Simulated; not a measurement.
# TlSiF6: a trial structure relaxed

Where does this trial cell of TlSiF6 go when cell and atoms are let free?

Method: DFT PBE, scalar-relativistic, plane waves, PAW.

2 further runs of the same task are left out: 1 that didn't finish, 1 set aside as unsound or not needed. Runs told in other sessions of the task aren't counted.

## (1) Starting point

Symmetry: I4/m, No. 87, tetragonal system. The conventional cell has a = 5.798 Å, b = 5.798 Å, c = 8.200 Å, α = 90.00°, β = 90.00°, γ = 90.00°. Tl (site symmetry 4/m) has 6 F at 2.09 to 2.12 Å in its first shell of neighbours. Around Si (site symmetry 4/m) lie 6 F at 2.01 to 2.04 Å. Around F (site symmetry m) lie 1 Si at 2.04 Å and 1 Tl at 2.12 Å. Around F (site symmetry 4) lie 1 Si at 2.01 Å and 1 Tl at 2.09 Å.

As a file:

```xyz
8
Lattice="-2.8991 2.8991 4.1000 2.8991 -2.8991 4.1000 2.8991 2.8991 -4.1000" Properties=species:S:1:pos:R:3 pbc="T T T"
Tl    0.0000    0.0000    0.0000
Si    0.0000    0.0000    4.1000
F     1.7269    1.2287    0.0000
F     1.2287    4.0714    0.0000
F     0.0000    0.0000    6.1101
F     1.1722    1.6704    4.1000
F     1.6704   -1.1722    4.1000
F     0.0000    0.0000    2.0899
```

The cell is invented: perovskite family, tilts a0a0c-, rock order on B (I4/m, No. 87). Its size is a rough estimate.

## (2) The guess as it stands, on a coarse mesh

input.yaml reads:

```yaml
crystal:
  lattice:
    - [-2.8991378, 2.8991378, 4.1]
    - [2.8991378, -2.8991378, 4.1]
    - [2.8991378, 2.8991378, -4.1]
  atoms:
    - { symbol: Tl, position: [0.0, 0.0, 0.0] }
    - { symbol: Si, position: [0.5, 0.5, 0.0] }
    - { symbol: F, position: [0.2119066, 0.29782928, 0.50973589] }
    - { symbol: F, position: [0.70217072, 0.2119066, 0.91407732] }
    - { symbol: F, position: [0.74513206, 0.74513206, 0.0] }
    - { symbol: F, position: [0.7880934, 0.70217072, 0.49026411] }
    - { symbol: F, position: [0.29782928, 0.7880934, 0.08592268] }
    - { symbol: F, position: [0.25486794, 0.25486794, 0.0] }
basis:
  ecutwfc: 420
kpoints:
  mp_grid: { grid: [4, 4, 4] }
hamiltonian:
  xc: pbe
scf:
  occupations: { method: gaussian, width: 0.1 }
  lower_state_search: "off"
output:
  forces: true
  stress: true
  eigenvalues: true
```

The run is started by

```sh
dft run input.yaml --threads 1 --pin off --max-ram 2560MiB --backend cpu --events-out ev --progress --plain --runs-dir out
```

The log of the run, cut to the lines that bear on the results:

```text
Warning: RAYON_NUM_THREADS=1 ignored (pool sized by the plan → 1); use --threads N
[...]
Pseudopotentials: kind: paw
Pseudopotential: Tl, paw, valence charge 13, recommended cutoff 420 eV (normal), Tl.paw
Pseudopotential: Si, paw, valence charge 4, recommended cutoff 420 eV (normal), Si.paw
Pseudopotential: F, paw, valence charge 7, recommended cutoff 420 eV (normal), F.paw
Functional definition: PBE
[...]
Crystal: 8 atoms, lattice volume = 137.842 Å³
Basis set: ecut = 420 eV, 2733 PW (Γ), exchange–correlation on 80×80×80 points (8 copies of the dense FFT grid, shifted against one another)
Bands: 38, of which v1, the nominal top of the filled ones, is band 30 counted from 1 (29 counted from 0)
Symmetry: 8 space group operations
[...]
Entropy (-TS):   -0.012365 eV (-1.546 meV/atom)
Fermi energy:    3.001371 eV
[...]
--- Forces (eV/Å), atoms counted from 1 ---
  atom   1  Tl    -0.00000000     0.00000000     0.00000000
  atom   2  Si    -0.00000000    -0.00000000     0.00000000
  atom   3  F      2.13992481     2.27703299     0.00000000
  atom   4  F      2.27703299    -2.13992481     0.00000000
  atom   5  F     -0.00000000     0.00000000    -3.44591465
  atom   6  F     -2.13992481    -2.27703299    -0.00000000
  atom   7  F     -2.27703299     2.13992481    -0.00000000
  atom   8  F      0.00000000    -0.00000000     3.44591465
[...]
--- Stress (GPa, compression-positive) ---
       -1.741563      -0.000000       0.000000
        0.000000      -1.741563      -0.000000
        0.000000      -0.000000       0.412158
  P = ⅓ Tr σ = -1.0237 GPa (-10.237 kbar)
--- Band table (eV; the first three rows and the last of 14) ---
[...]
```

It took 10 s on 1 thread of Intel Xeon at 2.50GHz (Skylake/Cascade Lake), shared host; peak memory 0.42 GiB.

Read-out: pressure -1.0 GPa, largest force 3.45 eV/Å, gap on this mesh none (metal). A cheap, loose relaxation comes first.

(Continued in part 2 of 3.)
